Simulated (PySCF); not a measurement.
# OsCl₄+: ligand-field states, part 2 of 2

PySCF 2.14.0. Atoms count from 0.

## (5) Ligand-field states: state-averaged CASSCF (bond length × 1.04)

What the job is given:

```
{"job": {"kind": "lf", "basis": {"metal": "x2c-TZVPall", "ligand": "x2c-SVPall"}, "nevpt": true, "reuse": true}, "charge": 1, "metal": "Os", "open_shell": "d3"}
Os     0.000000     0.000000     0.000000
Cl     1.299962     1.299962     1.299962
Cl    -1.299962    -1.299962     1.299962
Cl    -1.299962     1.299962    -1.299962
Cl     1.299962    -1.299962    -1.299962
```

With the program's defaults for keys left out, this is: state-averaged CASSCF of the metal d shell, SC-NEVPT2 on the averaged canonical orbitals, state-interaction spin-orbit coupling.

What it wrote:

```text
basis functions 153, electrons 143, active (3e, 5o)
start from the orbitals of the previous structure
stage 1: DIIS on the effective Fock matrix, level shift 0.30
cycle   1  E = -19091.4071334574  dE = -1.909e+04  max|g| = 4.642e+01
cycle   2  E = -19094.9227923629  dE = -3.516e+00  max|g| = 3.510e-01
cycle   3  E = -19095.0224226104  dE = -9.963e-02  max|g| = 1.156e-01
cycle   4  E = -19095.0095060931  dE =  1.292e-02  max|g| = 1.802e-01
cycle   5  E = -19095.0364423935  dE = -2.694e-02  max|g| = 1.051e-01
cycle   6  E = -19095.0476249356  dE = -1.118e-02  max|g| = 2.782e-02
cycle   7  E = -19095.0485988747  dE = -9.739e-04  max|g| = 1.287e-02
cycle   8  E = -19095.0487298656  dE = -1.310e-04  max|g| = 7.106e-03
cycle   9  E = -19095.0487606613  dE = -3.080e-05  max|g| = 4.403e-03
cycle  10  E = -19095.0487756109  dE = -1.495e-05  max|g| = 2.884e-03
cycle  11  E = -19095.0487819153  dE = -6.304e-06  max|g| = 1.636e-03
cycle  12  E = -19095.0487840288  dE = -2.113e-06  max|g| = 9.136e-04
cycle  13  E = -19095.0487845246  dE = -4.958e-07  max|g| = 5.431e-04
cycle  14  E = -19095.0487847242  dE = -1.996e-07  max|g| = 3.776e-04
cycle  15  E = -19095.0487848068  dE = -8.260e-08  max|g| = 2.777e-04
cycle  16  E = -19095.0487848450  dE = -3.821e-08  max|g| = 1.856e-04
cycle  17  E = -19095.0487848597  dE = -1.477e-08  max|g| = 1.369e-04
cycle  18  E = -19095.0487848674  dE = -7.658e-09  max|g| = 1.003e-04
cycle  19  E = -19095.0487848712  dE = -3.758e-09  max|g| = 7.592e-05
cycle  20  E = -19095.0487848733  dE = -2.114e-09  max|g| = 5.744e-05
cycle  21  E = -19095.0487848745  dE = -1.211e-09  max|g| = 3.634e-05
cycle  22  E = -19095.0487848752  dE = -6.658e-10  max|g| = 3.395e-05
cycle  23  E = -19095.0487848756  dE = -4.220e-10  max|g| = 1.975e-05
cycle  24  E = -19095.0487848758  dE = -2.256e-10  max|g| = 2.042e-05
cycle  25  E = -19095.0487848759  dE = -1.382e-10  max|g| = 1.497e-05
cycle  26  E = -19095.0487848760  dE = -7.640e-11  max|g| = 8.807e-06
converged average energy = -19095.0487848760

 mult deg   label        CASSCF/cm-1   NEVPT2/cm-1
   2   2   2E                  0.0           0.0
   4   3   4T1              2655.9        4135.8
   2   3   2T1             10694.6       10627.2
   2   3   2T2             11994.5       11817.4
   2   3   2T1             14473.5       12962.9
   4   3   4T2             15166.2       16106.3
   2   3   2T2             20040.3       18385.2
   4   3   4T1             21003.4       19157.9
   2   1   2A1             21187.9       20622.4
   2   2   2E              23863.6       22135.0
   2   3   2T1             25065.0       23146.5
   2   3   2T2             27149.6       23730.5
   2   1   2A2             29044.2       25011.8
   2   3   2T1             29059.8       25409.2
   2   3   2T2             29234.0       25606.6
   4   1   4A2             28976.8       28269.6
   2   2   2E              34292.9       30358.7
   2   3   2T1             38124.7       33121.3
   2   2   2E              44772.5       35793.9
   2   3   2T2             48466.6       38479.0

spin-orbit levels / cm-1
      0.00  x4  2E 0.62 4T1 0.28 2T2 0.03
   5997.82  x2  4T1 0.96
   7036.83  x4  4T1 0.79 2E 0.14 4T2 0.03
   7682.32  x4  4T1 0.75 2E 0.14 4T2 0.05
   8426.05  x2  4T1 0.91 2A1 0.04
  12381.09  x2  2T1 0.86 4T2 0.05 2T1 0.03
  12763.03  x4  2T2 0.43 2T1 0.18 4T2 0.15
  13205.77  x2  2T2 0.82 4T2 0.13
  13310.15  x4  2T1 0.64 4T2 0.11 2T1 0.08
  14460.25  x2  2T1 0.80 4T1 0.09 4T2 0.04
  14852.38  x4  2T1 0.54 4T1 0.16 2T2 0.15
  20139.83  x2  4T2 0.82 2T2 0.12 2T2 0.03
  20480.71  x4  4T2 0.60 2T2 0.24 4T1 0.06
  20515.01  x4  2T2 0.34 4T2 0.32 4T1 0.17
  20519.41  x2  2T2 0.49 4T1 0.40 2A2 0.04
  20618.83  x2  4T2 0.88 2T1 0.06
  21278.73  x4  4T2 0.50 2T2 0.23 4A2 0.07
  22204.57  x2  4T1 0.82 2T1 0.08 2A1 0.03
  23524.59  x4  4T1 0.72 2T1 0.15 2T1 0.04
  24068.81  x4  4T1 0.68 2T2 0.24 2E 0.03
```

It took 33 s on 1 thread of Intel Xeon Platinum 8259CL at 2.50GHz, shared host; peak memory 0.44 GiB.

Warnings kept with the result: strongly covalent, metal-shell active space is small for this complex.

From this job:

```
             quantity      value
spin-orbit constant ζ  2397 cm⁻¹
```

Powder susceptibility:

```
T (K)  χT (cm³ K/mol)  μ(eff)
    2           0.293    1.53
    5           0.293    1.53
   10           0.294    1.53
   20           0.295    1.53
   30           0.296    1.54
   50           0.298    1.54
   75           0.300    1.55
  100           0.303    1.56
  150           0.308    1.57
  200           0.313    1.58
  250           0.318    1.59
  300           0.323    1.61
```

## (6) Ligand-field states: state-averaged CASSCF (bond length × 1.08)

What the job is given:

```
{"job": {"kind": "lf", "basis": {"metal": "x2c-TZVPall", "ligand": "x2c-SVPall"}, "nevpt": true, "reuse": true}, "charge": 1, "metal": "Os", "open_shell": "d3"}
Os     0.000000     0.000000     0.000000
Cl     1.349960     1.349960     1.349961
Cl    -1.349960    -1.349960     1.349961
Cl    -1.349960     1.349960    -1.349961
Cl     1.349960    -1.349960    -1.349961
```

Level: state-averaged CASSCF of the metal d shell, SC-NEVPT2 on the averaged canonical orbitals, state-interaction spin-orbit coupling.

What it wrote:

```text
basis functions 153, electrons 143, active (3e, 5o)
start from the orbitals of the previous structure
stage 1: DIIS on the effective Fock matrix, level shift 0.30
cycle   1  E = -19094.4727924205  dE = -1.909e+04  max|g| = 1.675e+01
cycle   2  E = -19095.0003390711  dE = -5.275e-01  max|g| = 1.540e-01
cycle   3  E = -19095.0105785280  dE = -1.024e-02  max|g| = 1.009e-01
cycle   4  E = -19095.0175588142  dE = -6.980e-03  max|g| = 6.896e-02
cycle   5  E = -19095.0203299369  dE = -2.771e-03  max|g| = 5.120e-02
cycle   6  E = -19095.0226557603  dE = -2.326e-03  max|g| = 2.287e-02
cycle   7  E = -19095.0231648484  dE = -5.091e-04  max|g| = 8.990e-03
cycle   8  E = -19095.0232331292  dE = -6.828e-05  max|g| = 4.826e-03
cycle   9  E = -19095.0232494279  dE = -1.630e-05  max|g| = 3.298e-03
cycle  10  E = -19095.0232570667  dE = -7.639e-06  max|g| = 2.000e-03
cycle  11  E = -19095.0232600029  dE = -2.936e-06  max|g| = 1.166e-03
cycle  12  E = -19095.0232611196  dE = -1.117e-06  max|g| = 7.966e-04
cycle  13  E = -19095.0232614764  dE = -3.568e-07  max|g| = 5.258e-04
cycle  14  E = -19095.0232616329  dE = -1.565e-07  max|g| = 3.542e-04
cycle  15  E = -19095.0232617033  dE = -7.041e-08  max|g| = 2.291e-04
cycle  16  E = -19095.0232617298  dE = -2.651e-08  max|g| = 1.674e-04
cycle  17  E = -19095.0232617444  dE = -1.453e-08  max|g| = 1.246e-04
cycle  18  E = -19095.0232617517  dE = -7.352e-09  max|g| = 9.598e-05
cycle  19  E = -19095.0232617559  dE = -4.144e-09  max|g| = 7.435e-05
cycle  20  E = -19095.0232617582  dE = -2.306e-09  max|g| = 5.902e-05
cycle  21  E = -19095.0232617597  dE = -1.488e-09  max|g| = 4.595e-05
cycle  22  E = -19095.0232617605  dE = -8.840e-10  max|g| = 3.576e-05
cycle  23  E = -19095.0232617611  dE = -5.748e-10  max|g| = 2.696e-05
cycle  24  E = -19095.0232617615  dE = -3.638e-10  max|g| = 2.013e-05
cycle  25  E = -19095.0232617617  dE = -2.037e-10  max|g| = 1.495e-05
cycle  26  E = -19095.0232617618  dE = -1.128e-10  max|g| = 1.079e-05
cycle  27  E = -19095.0232617618  dE = -4.366e-11  max|g| = 7.947e-06
converged average energy = -19095.0232617618

 mult deg   label        CASSCF/cm-1   NEVPT2/cm-1
   2   2   2E                  0.0           0.0
   4   3   4T1              1196.4        3461.3
   2   3   2T1              9483.2       10127.0
   2   3   2T2             10904.5       11543.0
   2   3   2T1             13139.7       12652.8
   4   3   4T2             12896.0       15042.1
   4   3   4T1             18855.9       18115.0
   2   3   2T2             18858.0       18381.4
   2   1   2A1             18955.7       19562.5
   2   2   2E              21703.7       21110.1
   2   3   2T1             23058.4       22141.9
   2   3   2T2             25234.3       22874.0
   2   1   2A2             27037.1       24071.8
   2   3   2T2             27151.3       24401.2
   2   3   2T1             26830.6       24460.8
   4   1   4A2             25693.5       26459.8
   2   2   2E              31932.7       29094.6
   2   3   2T1             35228.1       31178.0
   2   2   2E              42525.9       34127.6
   2   3   2T2             45987.7       36576.0

spin-orbit levels / cm-1
      0.00  x4  2E 0.57 4T1 0.33 2T2 0.03
   5537.22  x2  4T1 0.96
   6730.35  x4  4T1 0.78 2E 0.14 4T2 0.03
   7431.03  x4  4T1 0.69 2E 0.18 4T2 0.06
   8213.97  x2  4T1 0.90 2A1 0.04
  12115.28  x2  2T1 0.84 4T2 0.06 2T1 0.04
  12504.60  x4  2T2 0.41 4T2 0.19 2T1 0.10
  12997.16  x2  2T2 0.79 4T2 0.16
  13020.78  x4  2T1 0.70 4T2 0.10 2T1 0.06
  14211.52  x2  2T1 0.77 4T1 0.11 4T2 0.04
  14689.54  x4  2T1 0.48 4T1 0.18 2T2 0.14
  19507.50  x2  4T2 0.81 2T2 0.15
  19845.23  x4  4T2 0.82 4T1 0.08
  20005.27  x2  4T2 0.87 2T1 0.07
  20439.81  x2  4T1 0.53 2T2 0.38 2A2 0.04
  20454.11  x4  2T2 0.33 4T1 0.26 4T2 0.22
  20843.57  x4  4T2 0.29 2T2 0.20 2T2 0.14
  21476.19  x2  4T1 0.78 2T1 0.10 2A1 0.05
  22949.32  x4  4T1 0.67 2T1 0.17 2E 0.04
  23691.37  x4  4T1 0.54 2T2 0.34 2E 0.05
```

Wall time 48 s (1 thread of Intel Xeon Platinum 8259CL at 2.50GHz, shared host); peak memory 0.44 GiB.

Warnings kept with the result: strongly covalent, metal-shell active space is small for this complex.

From this job:

```
             quantity      value
spin-orbit constant ζ  2461 cm⁻¹
```

Powder susceptibility:

```
T (K)  χT (cm³ K/mol)  μ(eff)
    2           0.296    1.54
   20           0.298    1.54
  100           0.307    1.57
  300           0.330    1.62
```

## (7) Ligand field across the series

From the NEVPT2 states (cm⁻¹; the spread is that of the fitted one-electron ligand-field levels):

```
step             setting  ground state   next state  orbital spread  Racah B     ζ  μ(eff), 300 K
   5  bond length × 1.04            2E  4T1 at 4136           10407      360  2397           1.61
   6  bond length × 1.08            2E  4T1 at 3461            9607      364  2461           1.62
```

## (8) Results

The summary covers parts 1 to 2.

| quantity | value |
| --- | --- |
| spin-orbit constant ζ (step 5, state-averaged CASSCF (bond length × 1.04)) | 2397 cm⁻¹ |
| ground multiplicity, μ(eff) at 300 K (step 5, 4 donors at 2.25 Å) | 2, 1.61 μB |
| ground multiplicity, μ(eff) at 300 K (step 6, 4 donors at 2.34 Å) | 2, 1.62 μB |

**Reading.** Steps 2, 3, 4 are set aside: its active space failed the test for the metal's shell. In step 5 ζ is 53 % of the free ion's 4538 cm⁻¹: an effective value, diluted by mixing with the ligands. In step 5, χT goes from 0.29 at 2 K to 0.32 cm³ K/mol at 300 K, as higher levels fill or mix in. The spread of the ligand-field levels runs from 9607 cm⁻¹ (bond length × 1.08) to 10407 cm⁻¹ (bond length × 1.04); μ(eff) at 300 K: 1.61 to 1.62 μB. The bonding is strongly covalent, and an active space of the metal's shell alone is small for it, so these values are rough.
